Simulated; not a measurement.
# In3Ga9As6P6 interface cell: levels of theory, part 3 of 3

The task, for In3Ga9As6P6 interface cell: compare levels of theory; the runs are relaxing the atoms and single point.

DFT PBEsol, scalar-relativistic, plane waves, PAW, and further levels as typed in the inputs. Earlier steps stand in the parts before.

## Step 7: Summary of results

The summary covers parts 1 to 3.

```
step                         level  energy (eV)  gap on the mesh (eV)     time
   2                        PBEsol   -83590.551                  0.57  2.4 min
   3                           LDA   -82739.283                   n/a     27 s
   4                           PBE   -84519.237                   n/a     30 s
   5                        r2SCAN   -84700.787                  1.11     63 s
   6  PBE with spin-orbit coupling   -84526.518                   n/a  6.7 min
```

Totals of different systems or levels have different zeros; only balanced differences at one level mean anything.

In words: The rows set the runs side by side; convergence of the settings was not tested in this session.

The gaps are Kohn-Sham values of a semilocal functional, not quasiparticle or optical gaps. Such gaps usually fall short of the measured ones.

Wall times with 24 atoms in the input: LDA single point, 27 s; PBE single point, 30 s; r2SCAN single point, 63 s; PBEsol relaxation, 2.4 min; PBE single point with spin-orbit coupling, 6.7 min. They ran on 4 threads of Intel Xeon Platinum 8488C (Sapphire Rapids). Each time covers all that its run computed. The hosts were shared, so the times are rough. The program was a development build.
